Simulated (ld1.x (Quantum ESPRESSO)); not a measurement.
# B, ultrasoft: a sweep of the rcutus of the d waves

Aim: generate and test one potential in full, then change the rcutus of the d waves and see what happens to hardness, ghosts and transferability.

The numbers are computed with ld1.x (Quantum ESPRESSO) 7.5 (PBE, non-relativistic, spin-unpolarised reference atom).

4 further runs of the same task are left out: 4 set aside as unsound or not needed.

### 1 The design

The settings as typed:

* element: boron (B, Z = 5)
* type: ultrasoft
* frozen core: [He]
* valence charge: 3
* reference configuration: 2s2 2p1
* partial waves: 2s (bound): rcut 0.85, rcutus 1.15 bohr; 2s channel at -0.15 Ry: rcut 0.85, rcutus 1.15 bohr; 2p (bound): rcut 3.25, rcutus 3.45 bohr; 2p channel at 1.75 Ry: rcut 3.25, rcutus 3.45 bohr; 3d channel at 0.5 Ry: rcut 2.10, rcutus 2.80 bohr; 3d channel at 2.6 Ry: rcut 2.10, rcutus 2.80 bohr
* local potential: all-electron potential smoothed inside 1.35 bohr (lloc = -2)
* core correction: not asked for
* augmentation charge: PSQ, inside the norm-conserving radii

The outer shells as boxes (Hund's rule for the drawing; the calculation is spin-unpolarised):

```
[He] core
2s [↑↓]
2p [↑ ][  ][  ]
```

### 2 The first potential

The input, B.in:

```
 &input
   title='B', zed=5., rel=0, dft='PBE', iswitch=3,
   config='[He] 2s2 2p1 3d-2',
   nld=3, rlderiv=3.75, eminld=-3.0, emaxld=5.0, deld=0.02
 /
 &inputp
   pseudotype=3, tm=.true., lloc=-2, rcloc=1.35,
   nlcc=.false.,
   which_augfun='PSQ', rmatch_augfun_nc=.true.,
   file_pseudopw='B.UPF', file_wfcaegen='ae.wfc', file_wfcncgen='nc.wfc', file_beta='beta', file_chi='chi', file_wfcusgen='us.wfc'
 /
6
2S  1  0   2.00   0.00  0.85  1.15  0.0
2S  1  0   0.00  -0.15  0.85  1.15  0.0
2P  2  1   1.00   0.00  3.25  3.45  0.0
2P  2  1   0.00   1.75  3.25  3.45  0.0
3D  3  2  -2.00   0.50  2.10  2.80  0.0
3D  3  2  -2.00   2.60  2.10  2.80  0.0
 &test
   configts(1)='2s2 2p1'
 /
```

Launch:

```
ld1.x < B.in > B.out
```

Output in B.out (without the banner and most projector matrices):

```text
     Program LD1 v.7.5
     --------------------------- All-electron run ----------------------------

     B

     atomic number is  5.00
     dft =PBE   lsd =0 sic =0 latt =0  beta=0.20 tr2=1.0E-14
     Exchange-correlation= PBE
                           (   1   4   3   4   0   0   0)
     mesh =1059 r(mesh) = 101.04461 a.u. xmin = -7.00 dx = 0.01250
     1 Ry =  13.60569312 eV

     n l     nl                  e(Ry)          e(Ha)          e(eV)
     1 0     1S 1( 2.00)       -13.2693        -6.6346      -180.5377
     2 0     2S 1( 2.00)        -0.6937        -0.3469        -9.4387
     2 1     2P 1( 1.00)        -0.2652        -0.1326        -3.6089

     final scf error:  2.6E-15 reached in  36 iterations

     Etot =     -49.191483 Ry,     -24.595742 Ha,    -669.284223 eV

     Ekin =      48.993927 Ry,      24.496963 Ha,     666.596331 eV
     Encl =    -113.707858 Ry,     -56.853929 Ha,   -1547.074224 eV
     Eh   =      23.118008 Ry,      11.559004 Ha,     314.536527 eV
     Exc  =      -7.595560 Ry,      -3.797780 Ha,    -103.342857 eV

     normalization and overlap integrals

     s(1S/1S) =  1.000000  <r> =   0.3295  <r2> =    0.1475  r(max) =   0.2103
     s(2S/2S) =  1.000000  <r> =   1.9523  <r2> =    4.6007  r(max) =   1.5152
     s(2P/2P) =  1.000000  <r> =   2.3013  <r2> =    6.8884  r(max) =   1.5731

     ------------------------ End of All-electron run ------------------------

     --------------------- Generating US pseudopotential ---------------------

      Generating local potential from pseudized AE potential:
      Matching radius rcloc =   1.3500
      Enforcing V''(0)=0 (lloc=-2)

      Local pseudo, rcloc= 1.337 Estimated cut-off energy=    16.20 Ry
      Wfc-us  2S rcutus= 1.151  Estimated cut-off energy=    31.40 Ry
      Wfc-us  2S rcutus= 1.151  Estimated cut-off energy=    32.10 Ry
      Wfc-us  2P rcutus= 3.458  Estimated cut-off energy=     6.73 Ry
      Wfc-us  2P rcutus= 3.458  Estimated cut-off energy=     7.67 Ry
      Wfc-us  3D rcutus= 2.831  Estimated cut-off energy=    13.23 Ry
      Wfc-us  3D rcutus= 2.831  Estimated cut-off energy=    20.61 Ry

     Q pseudized with Bessel functions
     Expected ecutrho=     303.4559 due to l1=  0   l2=  2

     ------------------- End of pseudopotential generation -------------------

     [... the all-electron block is printed once more ...]


     Computing logarithmic derivative in   3.75028
     Computing logarithmic derivative in   3.75028
     Computing the partial wave expansion
     R is outside the sphere for l=    0 j= 0.00
     R is outside the sphere for l=    0 j= 0.00
     R is outside the sphere for l=    1 j= 0.00
     R is outside the sphere for l=    1 j= 0.00
     R is outside the sphere for l=    2 j= 0.00
     R is outside the sphere for l=    2 j= 0.00

     ---------------------- Testing the pseudopotential ----------------------

     B

     atomic number is  5.00   valence charge is  3.00
     dft =PBE   lsd =0 sic =0 latt =0  beta=0.20 tr2=1.0E-14
     mesh =1059 r(mesh) = 101.04461 xmin = -7.00 dx = 0.01250

     n l     nl             e AE (Ry)        e PS (Ry)    De AE-PS (Ry)
     1 0     2S   1( 2.00)       -0.69373       -0.69373        0.00000
     2 1     2P   1( 1.00)       -0.26525       -0.26525        0.00000

     eps = 1.4E-21  iter =  1

     Etot =     -49.191483 Ry,     -24.595742 Ha,    -669.284223 eV
     Etotps =    -5.180005 Ry,      -2.590002 Ha,     -70.477558 eV

     Ekin =       1.654634 Ry,       0.827317 Ha,      22.512440 eV
     Encl =     -10.457527 Ry,      -5.228764 Ha,    -142.281904 eV
     Ehrt =       3.991339 Ry,       1.995669 Ha,      54.304927 eV
     Ecxc =      -1.612060 Ry,      -0.806030 Ha,     -21.933187 eV
     Epseu=       1.243609 Ry,       0.621805 Ha,      16.920167 eV

     ---------------------- End of pseudopotential test ----------------------
```

Wall time 3.7 s (1 thread, shared host). This counts the later configuration tests of the new file too.

All-electron and pseudo partial waves u(r) = r·R(r), from the program's wave files:

| r (bohr) | 2s AE | 2s PS | 2p AE | 2p PS |
| --- | --- | --- | --- | --- |
| 0.173 | -0.3064 | 0.0615 | 0.0689 | 0.0088 |
| 0.345 | -0.1623 | 0.1398 | 0.1923 | 0.0344 |
| 0.518 | 0.0818 | 0.2446 | 0.3148 | 0.0751 |
| 0.690 | 0.3081 | 0.3699 | 0.4171 | 0.1276 |
| 0.862 | 0.4855 | 0.4997 | 0.4969 | 0.1883 |
| 1.035 | 0.6119 | 0.6127 | 0.5570 | 0.2536 |
| 1.208 | 0.6902 | 0.6902 | 0.5971 | 0.3186 |
| 1.380 | 0.7283 | 0.7283 | 0.6193 | 0.3789 |
| 1.553 | 0.7361 | 0.7361 | 0.6272 | 0.4317 |
| 1.725 | 0.7215 | 0.7215 | 0.6236 | 0.4737 |
| 1.898 | 0.6914 | 0.6914 | 0.6112 | 0.5037 |
| 2.070 | 0.6517 | 0.6517 | 0.5926 | 0.5209 |
| 2.242 | 0.6063 | 0.6063 | 0.5696 | 0.5257 |
| 2.415 | 0.5580 | 0.5580 | 0.5434 | 0.5196 |
| 2.588 | 0.5093 | 0.5093 | 0.5155 | 0.5045 |
| 2.760 | 0.4619 | 0.4619 | 0.4869 | 0.4829 |
| 2.932 | 0.4167 | 0.4167 | 0.4582 | 0.4573 |
| 3.105 | 0.3740 | 0.3740 | 0.4297 | 0.4297 |
| 3.278 | 0.3344 | 0.3344 | 0.4020 | 0.4020 |
| 3.450 | 0.2983 | 0.2983 | 0.3754 | 0.3754 |
| 3.623 | 0.2652 | 0.2652 | 0.3498 | 0.3498 |
| 3.795 | 0.2354 | 0.2354 | 0.3256 | 0.3256 |
| 3.968 | 0.2084 | 0.2084 | 0.3026 | 0.3026 |
| 4.140 | 0.1844 | 0.1844 | 0.2810 | 0.2810 |
| 4.312 | 0.1628 | 0.1628 | 0.2607 | 0.2607 |
| 4.485 | 0.1435 | 0.1435 | 0.2415 | 0.2415 |

### 3 Configuration tests

The input, B.test.in:

```
 &input
   title='B', zed=5., rel=0, dft='PBE', iswitch=2,
   config='[He] 2s2 2p1 3d-2'
 /
 &test
   file_pseudo='B.UPF', nconf=8,
   configts(1)='2s2 2p1',
   configts(2)='2s2 2p0',
   configts(3)='2s1 2p0',
   configts(4)='2s2 2p0.5',
   configts(5)='2s1 2p1',
   configts(6)='2s1 2p2',
   configts(7)='2s2 2p1.3',
   configts(8)='2s0 2p3'
 /
```

Launch:

```
ld1.x < B.test.in > B.test.out
```

B.test.out, the pseudopotential blocks, each with the warnings that came before it:

```text
     ---------------------- Testing the pseudopotential ----------------------

     B

     atomic number is  5.00   valence charge is  3.00
     dft =PBE   lsd =0 sic =0 latt =0  beta=0.20 tr2=1.0E-14
     mesh =1059 r(mesh) = 101.04461 xmin = -7.00 dx = 0.01250

     n l     nl             e AE (Ry)        e PS (Ry)    De AE-PS (Ry)
     1 0     2S   1( 2.00)       -0.69373       -0.69373       -0.00000
     2 1     2P   1( 1.00)       -0.26525       -0.26525       -0.00000

     eps = 3.2E-16  iter =  1

     Etot =     -49.191483 Ry,     -24.595742 Ha,    -669.284224 eV
     Etotps =    -5.180005 Ry,      -2.590002 Ha,     -70.477558 eV

     Ekin =       1.654634 Ry,       0.827317 Ha,      22.512440 eV
     Encl =     -10.457527 Ry,      -5.228764 Ha,    -142.281905 eV
     Ehrt =       3.991339 Ry,       1.995669 Ha,      54.304927 eV
     Ecxc =      -1.612060 Ry,      -0.806030 Ha,     -21.933188 eV
     Epseu=       1.243609 Ry,       0.621805 Ha,      16.920167 eV

     ---------------------- End of pseudopotential test ----------------------

     ---------------------- Testing the pseudopotential ----------------------

     B

     atomic number is  5.00   valence charge is  3.00
     dft =PBE   lsd =0 sic =0 latt =0  beta=0.20 tr2=1.0E-14
     mesh =1059 r(mesh) = 101.04461 xmin = -7.00 dx = 0.01250

     n l     nl             e AE (Ry)        e PS (Ry)    De AE-PS (Ry)
     1 0     2S   1( 2.00)       -1.43362       -1.43185       -0.00177
     2 1     2P   1( 0.00)       -0.98243       -0.97293       -0.00950  !

     eps = 2.3E-15  iter = 16

     Etot =     -48.587184 Ry,     -24.293592 Ha,    -661.062313 eV
     Etotps =    -4.578928 Ry,      -2.289464 Ha,     -62.299486 eV
     dEtot_ae =       0.604299 Ry
     dEtot_ps =       0.601077 Ry,   Delta E=       0.003222 Ry

     Ekin =       1.374413 Ry,       0.687206 Ha,      18.699840 eV
     Encl =      -7.627278 Ry,      -3.813639 Ha,    -103.774407 eV
     Ehrt =       2.028236 Ry,       1.014118 Ha,      27.595559 eV
     Ecxc =      -1.104203 Ry,      -0.552102 Ha,     -15.023449 eV
     Epseu=       0.749905 Ry,       0.374952 Ha,      10.202971 eV

     ---------------------- End of pseudopotential test ----------------------

     Warning: n=2, l=1 expected 0 nodes, found 1
     ---------------------- Testing the pseudopotential ----------------------

     B

     atomic number is  5.00   valence charge is  3.00
     dft =PBE   lsd =0 sic =0 latt =0  beta=0.20 tr2=1.0E-14
     mesh =1059 r(mesh) = 101.04461 xmin = -7.00 dx = 0.01250

     n l     nl             e AE (Ry)        e PS (Ry)    De AE-PS (Ry)
     1 0     2S   1( 1.00)       -2.31269       -2.30505       -0.00764  !
     2 1     2P   1( 0.00)       -1.87355       -1.83970       -0.03385  !

     eps = 7.3E-16  iter = 12

     Etot =     -46.719206 Ry,     -23.359603 Ha,    -635.647182 eV
     Etotps =    -2.714834 Ry,      -1.357417 Ha,     -36.937203 eV
     dEtot_ae =       2.472277 Ry
     dEtot_ps =       2.465171 Ry,   Delta E=       0.007106 Ry

     Ekin =       0.808038 Ry,       0.404019 Ha,      10.993922 eV
     Encl =      -4.035704 Ry,      -2.017852 Ha,     -54.908552 eV
     Ehrt =       0.546293 Ry,       0.273147 Ha,       7.432696 eV
     Ecxc =      -0.489402 Ry,      -0.244701 Ha,      -6.658652 eV
     Epseu=       0.455940 Ry,       0.227970 Ha,       6.203384 eV

     ---------------------- End of pseudopotential test ----------------------

     ---------------------- Testing the pseudopotential ----------------------

     B

     atomic number is  5.00   valence charge is  3.00
     dft =PBE   lsd =0 sic =0 latt =0  beta=0.20 tr2=1.0E-14
     mesh =1059 r(mesh) = 101.04461 xmin = -7.00 dx = 0.01250

     n l     nl             e AE (Ry)        e PS (Ry)    De AE-PS (Ry)
     1 0     2S   1( 2.00)       -1.03816       -1.03916        0.00100
     2 1     2P   1( 0.50)       -0.59458       -0.59223       -0.00236

     eps = 8.0E-15  iter = 15

     Etot =     -48.979185 Ry,     -24.489592 Ha,    -666.395760 eV
     Etotps =    -4.968121 Ry,      -2.484060 Ha,     -67.594728 eV
     dEtot_ae =       0.212298 Ry
     dEtot_ps =       0.211884 Ry,   Delta E=       0.000414 Ry

     Ekin =       1.520986 Ry,       0.760493 Ha,      20.694073 eV
     Encl =      -9.168084 Ry,      -4.584042 Ha,    -124.738134 eV
     Ehrt =       2.986913 Ry,       1.493456 Ha,      40.639019 eV
     Ecxc =      -1.375582 Ry,      -0.687791 Ha,     -18.715752 eV
     Epseu=       1.067646 Ry,       0.533823 Ha,      14.526066 eV

     ---------------------- End of pseudopotential test ----------------------

     ---------------------- Testing the pseudopotential ----------------------

     B

     atomic number is  5.00   valence charge is  3.00
     dft =PBE   lsd =0 sic =0 latt =0  beta=0.20 tr2=1.0E-14
     mesh =1059 r(mesh) = 101.04461 xmin = -7.00 dx = 0.01250

     n l     nl             e AE (Ry)        e PS (Ry)    De AE-PS (Ry)
     1 0     2S   1( 1.00)       -1.43947       -1.44377        0.00431
     2 1     2P   1( 1.00)       -0.98915       -0.99415        0.00500  !

     eps = 4.9E-15  iter =  7

     Etot =     -48.136393 Ry,     -24.068196 Ha,    -654.928990 eV
     Etotps =    -4.123400 Ry,      -2.061700 Ha,     -56.101713 eV
     dEtot_ae =       1.055090 Ry
     dEtot_ps =       1.056605 Ry,   Delta E=      -0.001515 Ry

     Ekin =       1.224403 Ry,       0.612202 Ha,      16.658852 eV
     Encl =      -7.607286 Ry,      -3.803643 Ha,    -103.502394 eV
     Ehrt =       1.989017 Ry,       0.994509 Ha,      27.061956 eV
     Ecxc =      -1.060748 Ry,      -0.530374 Ha,     -14.432206 eV
     Epseu=       1.331213 Ry,       0.665607 Ha,      18.112079 eV

     ---------------------- End of pseudopotential test ----------------------

     ---------------------- Testing the pseudopotential ----------------------

     B

     atomic number is  5.00   valence charge is  3.00
     dft =PBE   lsd =0 sic =0 latt =0  beta=0.20 tr2=1.0E-14
     mesh =1059 r(mesh) = 101.04461 xmin = -7.00 dx = 0.01250

     n l     nl             e AE (Ry)        e PS (Ry)    De AE-PS (Ry)
     1 0     2S   1( 1.00)       -0.72874       -0.72512       -0.00363
     2 1     2P   1( 2.00)       -0.29833       -0.30083        0.00251

     eps = 5.2E-16  iter =  7

     Etot =     -48.761922 Ry,     -24.380961 Ha,    -663.439745 eV
     Etotps =    -4.753587 Ry,      -2.376793 Ha,     -64.675842 eV
     dEtot_ae =       0.429561 Ry
     dEtot_ps =       0.426418 Ry,   Delta E=       0.003143 Ry

     Ekin =       1.613824 Ry,       0.806912 Ha,      21.957199 eV
     Encl =     -10.327273 Ry,      -5.163636 Ha,    -140.509706 eV
     Ehrt =       3.877229 Ry,       1.938615 Ha,      52.752388 eV
     Ecxc =      -1.554697 Ry,      -0.777349 Ha,     -21.152731 eV
     Epseu=       1.637330 Ry,       0.818665 Ha,      22.277008 eV

     ---------------------- End of pseudopotential test ----------------------

     ---------------------- Testing the pseudopotential ----------------------

     B

     atomic number is  5.00   valence charge is  3.00
     dft =PBE   lsd =0 sic =0 latt =0  beta=0.20 tr2=1.0E-14
     mesh =1059 r(mesh) = 101.04461 xmin = -7.00 dx = 0.01250

     n l     nl             e AE (Ry)        e PS (Ry)    De AE-PS (Ry)
     1 0     2S   1( 2.00)       -0.51857       -0.51779       -0.00078
     2 1     2P   1( 1.30)       -0.10171       -0.10184        0.00013

     eps = 2.9E-15  iter =  9

     Etot =     -49.245788 Ry,     -24.622894 Ha,    -670.023084 eV
     Etotps =    -5.234340 Ry,      -2.617170 Ha,     -71.216822 eV
     dEtot_ae =      -0.054305 Ry
     dEtot_ps =      -0.054335 Ry,   Delta E=       0.000030 Ry

     Ekin =       1.716092 Ry,       0.858046 Ha,      23.348618 eV
     Encl =     -11.077669 Ry,      -5.538834 Ha,    -150.719363 eV
     Ehrt =       4.564928 Ry,       2.282464 Ha,      62.109005 eV
     Ecxc =      -1.726994 Ry,      -0.863497 Ha,     -23.496957 eV
     Epseu=       1.289304 Ry,       0.644652 Ha,      17.541875 eV

     ---------------------- End of pseudopotential test ----------------------

     ---------------------- Testing the pseudopotential ----------------------

     B

     atomic number is  5.00   valence charge is  3.00
     dft =PBE   lsd =0 sic =0 latt =0  beta=0.20 tr2=1.0E-14
     mesh =1059 r(mesh) = 101.04461 xmin = -7.00 dx = 0.01250

     n l     nl             e AE (Ry)        e PS (Ry)    De AE-PS (Ry)
     1 0     2S   1( 0.00)       -0.75779       -0.74830       -0.00949  !
     2 1     2P   1( 3.00)       -0.32646       -0.32920        0.00275

     eps = 1.0E-15  iter =  7

     Etot =     -48.330970 Ry,     -24.165485 Ha,    -657.576343 eV
     Etotps =    -4.332041 Ry,      -2.166020 Ha,     -58.940419 eV
     dEtot_ae =       0.860513 Ry
     dEtot_ps =       0.847964 Ry,   Delta E=       0.012549 Ry

     Ekin =       1.571471 Ry,       0.785735 Ha,      21.380949 eV
     Encl =     -10.227840 Ry,      -5.113920 Ha,    -139.156850 eV
     Ehrt =       3.784978 Ry,       1.892489 Ha,      51.497254 eV
     Ecxc =      -1.513912 Ry,      -0.756956 Ha,     -20.597825 eV
     Epseu=       2.053262 Ry,       1.026631 Ha,      27.936053 eV

     ---------------------- End of pseudopotential test ----------------------
```

Energies count from the reference configuration 2s2 2p1; the error is all-electron less pseudo. A star marks tests that logged a warning. The frozen-core shift comes from a second all-electron run, not shown, with the core orbitals held at their reference shape; it is that run's ΔE less the relaxed one.

| valence configuration | charge | ΔE all-electron (eV) | error AE − PS (meV) | frozen-core shift (meV) |
| --- | --- | --- | --- | --- |
| 2s2 2p0 | +1 | 8.222 | +44 | +0.3 |
| 2s1 2p0 * | +2 | 33.637 | +97 | +5.5 |
| 2s2 2p0.5 | +0.5 | 2.888 | +5.6 | 0.0 |
| 2s1 2p1 | +1 | 14.355 | -21 | +1.0 |
| 2s1 2p2 | 0 | 5.844 | +43 | +0.5 |
| 2s2 2p1.3 | -0.3 | -0.739 | +0.4 | 0.0 |
| 2s0 2p3 | 0 | 11.708 | +171 | +1.8 |

### 4 Logarithmic derivatives

Taken from the files of the generation run. The phase is arctan(r·u′/u) with u = r·R, unwrapped, with energies in Ry. A pole is an energy at which the radial function vanishes at the test radius. The pseudo phase is shifted by a multiple of π to meet the all-electron one at the reference energy. Levels narrower than the energy grid can be missing from the poles. The last column is the largest difference on the grid between −1 and +1 Ry.

| channel | radius (bohr) | reference (Ry) | poles AE | poles PS | window around the reference with phases within 0.05 rad (Ry) | largest difference near zero (rad) |
| --- | --- | --- | --- | --- | --- | --- |
| s | 3.75 | -0.69 | -0.59, 2.03 | -0.59, 2.03 | below 3.8 | 0.000 |
| p | 3.75 | -0.27 | -0.11, 2.11 | -0.11, 2.11 | below 3.7 | 0.017 |
| d | 3.75 | 0.50 | 1.46, 4.49 | 1.46, 4.33, 4.60 | below 4.3 | 0.000 |

Phases (rad) along the scan:

| E (Ry) | p AE | p PS | d AE | d PS |
| --- | --- | --- | --- | --- |
| -3.00 | 1.414 | 1.413 | 1.422 | 1.422 |
| -2.52 | 1.398 | 1.398 | 1.410 | 1.410 |
| -2.04 | 1.377 | 1.377 | 1.394 | 1.394 |
| -1.56 | 1.346 | 1.345 | 1.372 | 1.372 |
| -1.08 | 1.288 | 1.288 | 1.339 | 1.340 |
| -0.60 | 1.102 | 1.101 | 1.285 | 1.285 |
| -0.12 | -1.554 | -1.555 | 1.166 | 1.166 |
| 0.36 | -1.949 | -1.952 | 0.680 | 0.680 |
| 0.84 | -3.114 | -3.131 | -1.126 | -1.125 |
| 1.32 | -4.429 | -4.430 | -1.520 | -1.520 |
| 1.80 | -4.644 | -4.644 | -1.673 | -1.673 |
| 2.28 | -4.743 | -4.744 | -1.872 | -1.872 |
| 2.76 | -4.832 | -4.833 | -3.081 | -3.080 |
| 3.24 | -4.991 | -4.991 | -4.420 | -4.416 |
| 3.72 | -5.929 | -5.861 | -4.604 | -4.598 |
| 4.20 | -7.515 | -7.481 | -4.680 | -4.672 |
| 4.68 | -7.719 | -7.700 | -4.732 | -7.861 |

### 5 Cutoff and ghost test in a Bessel basis

A separate test, outside the generator: the pseudo-atom's Hamiltonian at the reference potential is diagonalised in spherical Bessel functions j_l(qr) that vanish at 20 bohr, with q² up to the cutoff.

All-electron valence levels (Ry): 2s -0.6937, 2p -0.2652. The lowest levels of each channel (Ry) by cutoff; the last column sums, over occupied levels, occupation times the distance from the level at 400 Ry. A positive value at high cutoff is not a bound level.

| cutoff (Ry) | s #1 | p #1 | d #1 | f #1 | Σ f·Δε (mRy) |
| --- | --- | --- | --- | --- | --- |
| 8 | -0.6617 | -0.2652 | 0.0662 | 0.1130 | 64.1 |
| 12 | -0.6759 | -0.2652 | 0.0662 | 0.1130 | 35.7 |
| 18 | -0.6883 | -0.2652 | 0.0662 | 0.1130 | 11.0 |
| 21 | -0.6908 | -0.2652 | 0.0662 | 0.1130 | 5.8 |
| 30 | -0.6934 | -0.2652 | 0.0662 | 0.1130 | 0.7 |
| 40 | -0.6936 | -0.2652 | 0.0662 | 0.1130 | 0.2 |
| 400 | -0.6937 | -0.2652 | 0.0662 | 0.1130 | 0.0 |

The sum stays within 10 mRy from 21 Ry and within 1 mRy from 30 Ry. The sum leaves out empty levels, which can need more. Ghost test: no level below the all-electron spectrum of its channel (s, p, d, f tested).

(Part 1 of 2 ends here.)
